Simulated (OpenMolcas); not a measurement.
# [PtF6]2− (hexafluoroplatinum(2-)), step by step

Wanted: a single-point energy (singlet [PtF6]2−, HF/ANO-RCC-MB), then the energy (singlet [PtF6]2−, CASSCF(12,8)/ANO-RCC-VDZ), then a single-point energy (singlet [PtF6]2−, CASPT2(12,8)/ANO-RCC-VDZ), then a single-point energy (singlet [PtF6]2−, CASPT2(12,8)/ANO-RCC-VDZ) of F6Pt. 

The calculation is run with OpenMolcas 26.06.

### 1 The molecule

The species is [PtF6]2− (7 atoms), meant as a singlet with charge -2. SMILES: `[F][Pt-2]([F])([F])([F])([F])[F]`. The shape comes from GFN2-xTB, which is rough for such elements, and wasn't checked as a minimum.

Bond lengths: F1–Pt2 1.986 Å, Pt2–F3 1.986 Å, Pt2–F4 1.986 Å, Pt2–F5 1.986 Å, Pt2–F6 1.986 Å, Pt2–F7 1.986 Å. Some angles: F1–Pt2–F3 90.0°, F1–Pt2–F4 90.0°, F1–Pt2–F5 180.0°, F1–Pt2–F6 90.0°, F1–Pt2–F7 90.0°, F3–Pt2–F4 90.0°, F3–Pt2–F5 90.0°, F3–Pt2–F6 90.0°, F3–Pt2–F7 180.0°, F4–Pt2–F5 90.0°.

### 2 The energy at HF/ANO-RCC-MB (DKH2) (run 1)

The input, step1.inp:

```
* F6Pt Hartree-Fock

&GATEWAY
  Coord
  7
  bohr
  F     -1.31487144    -2.73889346     2.20436552
  Pt     0.00009449     0.00017008     0.00022677
  F     -3.42567662     1.52788137    -0.14446956
  F     -0.79207871    -2.06212584    -3.03457890
  F      1.31489033     2.73843992    -2.20485685
  F      0.79243775     2.06318409     3.03438993
  F      3.42522309    -1.52865615     0.14492310
  Basis=ANO-RCC-MB
  Group=NoSym

&SEWARD

&SCF
  Charge=-2
  PrOrbitals=1 1
```

The run is started by

```console
$ export MOLCAS_MEM=1860
$ pymolcas step1.inp > step1.log
```

Output:

```text
--- Start Module: gateway ---
[...]
--- Stop Module: gateway /rc=_RC_ALL_IS_WELL_ ---
--- Start Module: seward ---
[...]
      Basis functions           73
--- Stop Module: seward /rc=_RC_ALL_IS_WELL_ ---
[...]
--- Start Module: scf ---
[...]
       Convergence after  12 Iterations
[...]
::    Total SCF energy                             -18992.9862285534
[...]
      Total spin, S                                     0.0000000000
[...]
      Total electronic charge=  134.000000
      Total            charge=   -2.000000
[...]
      Dipole Moment (debye):
      Origin of the operator (angstrom)=    0.0000    0.0001    0.0001
                   X=  7.2597E-04               Y=  8.4408E-04               Z=  1.0340E-03           Total=  1.5194E-03
      Center of Charge (angstrom)
[...]
--- Stop Module: scf /rc=_RC_ALL_IS_WELL_ ---
[...]
```

It took 26 s on 1 thread of Arm Neoverse V1, shared host; peak memory 0.47 GiB.

### 3 A single-point energy at CASSCF(12,8)/ANO-RCC-VDZ (DKH2, RICD fitting) (run 2)

The input, step2.inp:

```
&GATEWAY
 COORD
 7
 bohr
 F     -1.31487144    -2.73889346     2.20436552
 Pt     0.00009449     0.00017008     0.00022677
 F     -3.42567662     1.52788137    -0.14446956
 F     -0.79207871    -2.06212584    -3.03457890
 F      1.31489033     2.73843992    -2.20485685
 F      0.79243775     2.06318409     3.03438993
 F      3.42522309    -1.52865615     0.14492310
 BASIS=ANO-RCC-MB
 GROUP=NoSym

&SEWARD

&RASSCF
 FILEORB=$CurrDir/step1.ScfOrb
 ALTER=5
 1 47 62
 1 48 63
 1 49 64
 1 50 65
 1 51 66
 SPIN=1
 NACTEL=12 0 0
 INACTIVE=61
 RAS2=8
 ORBLISTING=Nothing
>>> COPY $Project.RunFile RUNFIL1
>>> COPY $Project.RasOrb INPORB

&GATEWAY
 COORD
 7
 bohr
 F     -1.31487144    -2.73889346     2.20436552
 Pt     0.00009449     0.00017008     0.00022677
 F     -3.42567662     1.52788137    -0.14446956
 F     -0.79207871    -2.06212584    -3.03457890
 F      1.31489033     2.73843992    -2.20485685
 F      0.79243775     2.06318409     3.03438993
 F      3.42522309    -1.52865615     0.14492310
 BASIS=ANO-RCC-VDZ
 GROUP=NoSym
 RICD

&SEWARD
>>> COPY $Project.RunFile RUNFIL2

&EXPBAS

&RASSCF
 FILEORB=$Project.ExpOrb
 SPIN=1
 NACTEL=12 0 0
 INACTIVE=61
 RAS2=8
 ORBLISTING=Nothing
```

The run is started by

```console
$ export MOLCAS_MEM=1860
$ pymolcas step2.inp > step2.log
```

Output:

```text
--- Start Module: gateway ---
[...]
--- Stop Module: gateway /rc=_RC_ALL_IS_WELL_ ---
[...]
      Basis functions           73
[...]
      Number of active orbitals                  8
[...]
      Spin quantum number                      0.0
[...]
      Active orbitals                            8
[...]
      Number of CSFs                           336
[...]
      Number of root(s) required                 1
[...]
 ###    WARNING: Large orbital rotation.                                     ###
 ###############################################################################
      Molecular orbital  52 of symmetry 1 MO space 1  weight is    0.382227
[...]
      Convergence after 44 iterations
[...]
      printout of CI-coefficients larger than  0.05 for root  1
      energy=  -18993.052117
      conf/sym  11111111     Coeff  Weight
             1  22222200   0.97006 0.94102
             4  22222020  -0.07755 0.00601
             6  22220220  -0.08333 0.00694
            26  222ud2ud   0.07007 0.00491
            28  222uu2dd   0.06484 0.00420
            65  2u222dud   0.07692 0.00592
[...]
      Natural orbitals and occupation numbers for root  1
      sym 1:   1.977681   1.977667   1.997476   1.974865   1.974861   1.977665   0.059900   0.059885
      ************************************************************************************************************************
      *                                                    Final results                                                     *
[...]
::    RASSCF root number  1 Total energy: -18993.05211714
[...]
      Basis functions          106
[...]
--- Start Module: expbas ---
[...]
--- Stop Module: expbas /rc=_RC_ALL_IS_WELL_ ---
--- Start Module: rasscf ---
[...]
      Convergence after 16 iterations
[...]
      Natural orbitals and occupation numbers for root  1
      sym 1:   1.990070   1.990053   1.997520   1.979116   1.979109   1.990050   0.037051   0.037031
      ************************************************************************************************************************
      *                                                    Final results                                                     *
[...]
::    RASSCF root number  1 Total energy: -18993.31448415
[...]
      Total electronic charge=  134.000000
      Total            charge=   -2.000000
[...]
      Dipole Moment (debye):
      Origin of the operator (angstrom)=    0.0000    0.0001    0.0001
                   X=  8.8900E-04               Y= -5.7593E-04               Z= -1.2314E-03           Total=  1.6243E-03
      Center of Charge (angstrom)
[...]
--- Stop Module: rasscf /rc=_RC_ALL_IS_WELL_ ---
[...]
```

Wall time 74 s (1 thread of Arm Neoverse V1, shared host); peak memory 0.58 GiB.

### 4 The energy at CASPT2(12,8)/ANO-RCC-VDZ (DKH2, RICD fitting, ipea shift 0.25 Eh, pt2 variant SS) (run 3)

The input, step3.input:

```
>>> EXPORT MOLCAS_PRINT=2
&GATEWAY
Coord
7
bohr
F     -1.31487144    -2.73889346     2.20436552
Pt     0.00009449     0.00017008     0.00022677
F     -3.42567662     1.52788137    -0.14446956
F     -0.79207871    -2.06212584    -3.03457890
F      1.31489033     2.73843992    -2.20485685
F      0.79243775     2.06318409     3.03438993
F      3.42522309    -1.52865615     0.14492310
Basis
ANO-RCC-VDZ
Group
NoSym
RICD
&SEWARD
&RASSCF
FileOrb
$CurrDir/step2.RasOrb
Spin
1
Nactel
12 0 0
Inactive
61
Ras2
8
OrbListing
Nothing
&CASPT2
Imaginary
0.2
```

The run is started by

```console
$ export MOLCAS_MEM=1860
$ pymolcas step3.input > step3.log
```

Output:

```text
--- Start Module: gateway ---
[...]
--- Stop Module: gateway /rc=_RC_ALL_IS_WELL_ ---
[...]
      Basis functions          106
[...]
--- Start Module: rasscf ---
[...]
      Number of active orbitals                  8
[...]
      Spin quantum number                      0.0
[...]
      Active orbitals                            8
[...]
      Number of CSFs                           336
[...]
      Number of root(s) required                 1
[...]
      Convergence after  6 iterations
[...]
      printout of CI-coefficients larger than  0.05 for root  1
      energy=  -18993.314484
      conf/sym  11111111     Coeff  Weight
             1  22222200  -0.98151 0.96337
             4  22222020   0.06170 0.00381
             6  22220220   0.07702 0.00593
            26  222ud2ud  -0.06378 0.00407
            28  222uu2dd  -0.05578 0.00311
           105  22202202   0.07697 0.00592
[...]
      Natural orbitals and occupation numbers for root  1
      sym 1:   1.990085   1.990053   1.997523   1.979117   1.979102   1.990032   0.037067   0.037021
      ************************************************************************************************************************
      *                                                    Final results                                                     *
[...]
::    RASSCF root number  1 Total energy: -18993.31448417
[...]
      Total electronic charge=  134.000000
      Total            charge=   -2.000000
[...]
      Dipole Moment (debye):
      Origin of the operator (angstrom)=    0.0000    0.0001    0.0001
                   X=  8.9053E-04               Y= -1.7625E-03               Z= -3.0430E-03           Total=  3.6276E-03
      Center of Charge (angstrom)
[...]
--- Stop Module: rasscf /rc=_RC_ALL_IS_WELL_ ---
[...]
--- Start Module: caspt2 ---
[...]
      E2 (Variational):          -0.9404785763
      Total energy:          -18994.2549627502
[...]
      Reference weight:           0.76646
[...]
::    CASPT2 Root  1     Total energy: -18994.25496275
[...]
--- Stop Module: caspt2 /rc=_RC_ALL_IS_WELL_ ---
[...]
```

It took 39 s on 1 thread of Arm Neoverse V1, shared host; peak memory 0.58 GiB.

### 5 The distorted shape: a single-point energy at CASPT2(12,8)/ANO-RCC-VDZ (DKH2, RICD fitting, ipea shift 0.25 Eh, pt2 variant SS) (run 4)

The input, step4.inp:

```
* F6Pt CASPT2
>>> EXPORT MOLCAS_PRINT=2
&GATEWAY
COORD
7
angstrom
F       -0.514559      -1.530184       1.174155
Pt       0.181291      -0.080734       0.007775
F       -1.812790       0.808520      -0.076450
F       -0.237909      -1.172054      -1.598175
F        0.877051       1.368296      -1.159105
F        0.600581       1.010966       1.613385
F        1.993791      -0.889754       0.084345
BASIS = ANO-RCC-VDZ
GROUP = NoSym
RICD
&SEWARD
&RASSCF
FILEORB = $CurrDir/step2.RasOrb
SPIN = 1
NACTEL = 12 0 0
INACTIVE = 61
RAS2 = 8
ORBLISTING = Nothing
&CASPT2
IMAGINARY = 0.2
```

The run is started by

```console
$ export MOLCAS_MEM=1860
$ pymolcas step4.inp > step4.log
```

Output:

```text
--- Start Module: gateway ---
[...]
--- Stop Module: gateway /rc=_RC_ALL_IS_WELL_ ---
[...]
      Basis functions          106
[...]
--- Start Module: rasscf ---
[...]
      Number of active orbitals                  8
[...]
      Spin quantum number                      0.0
[...]
      Active orbitals                            8
[...]
      Number of CSFs                           336
[...]
      Number of root(s) required                 1
[...]
      Convergence after 43 iterations
[...]
      printout of CI-coefficients larger than  0.05 for root  1
      energy=  -18993.316240
      conf/sym  11111111     Coeff  Weight
             1  22222200   0.97326 0.94724
             4  22222020  -0.13254 0.01757
             9  222220ud   0.07442 0.00554
            65  2u222dud  -0.07403 0.00548
           171  20222220  -0.05146 0.00265
           172  202222ud  -0.08263 0.00683
[...]
      Natural orbitals and occupation numbers for root  1
      sym 1:   1.999838   1.955348   1.999595   1.997973   1.997021   1.943452   0.064051   0.042721
      ************************************************************************************************************************
      *                                                    Final results                                                     *
[...]
::    RASSCF root number  1 Total energy: -18993.31623986
[...]
      Total electronic charge=  134.000000
      Total            charge=   -2.000000
[...]
      Dipole Moment (debye):
      Origin of the operator (angstrom)=    0.1701   -0.0758    0.0073
                   X=  2.0871E+00               Y= -1.5482E+00               Z= -6.7904E-01           Total=  2.6859E+00
      Center of Charge (angstrom)
[...]
--- Stop Module: rasscf /rc=_RC_ALL_IS_WELL_ ---
[...]
--- Start Module: caspt2 ---
[...]
      E2 (Variational):          -0.9262798006
      Total energy:          -18994.2425196628
[...]
      Reference weight:           0.76639
[...]
::    CASPT2 Root  1     Total energy: -18994.24251966
[...]
--- Stop Module: caspt2 /rc=_RC_ALL_IS_WELL_ ---
[...]
```

Wall time 64 s (1 thread of Arm Neoverse V1, shared host); peak memory 0.58 GiB.

### 6 The series

```tsv
run	level	integral approximation	active rule	partner	energy (Eh)	wall time
1	HF/ANO-RCC-MB (DKH2)	none	–	base	-18992.986229	26 s
2	CASSCF(12,8)/ANO-RCC-VDZ (DKH2, RICD fitting)	RICD	metal d	base	–	74 s
3	CASPT2(12,8)/ANO-RCC-VDZ (DKH2, RICD fitting, ipea shift 0.25 Eh, pt2 variant SS)	RICD	metal d	base	–	39 s
4	CASPT2(12,8)/ANO-RCC-VDZ (DKH2, RICD fitting, ipea shift 0.25 Eh, pt2 variant SS)	RICD	metal d	Pt2–F3 2.19 Å	–	64 s
```

### 7 Summary of results

| quantity | value |
| --- | --- |
| run 1, HF/ANO-RCC-MB: total energy | -18992.98623 Eh |
| run 1, HF/ANO-RCC-MB: HOMO energy | -2.80 eV |
| run 1, HF/ANO-RCC-MB: LUMO energy | 11.99 eV |
| run 1, HF/ANO-RCC-MB: HOMO–LUMO gap (to an unbound level, set by the basis) | 14.80 eV |

In words: In run 1 the basis is minimal, so the values are rough. All runs together took 3.4 min, the longest 74 s. 3 of the 4 runs ended normally but are set aside, since settings or state are in doubt.
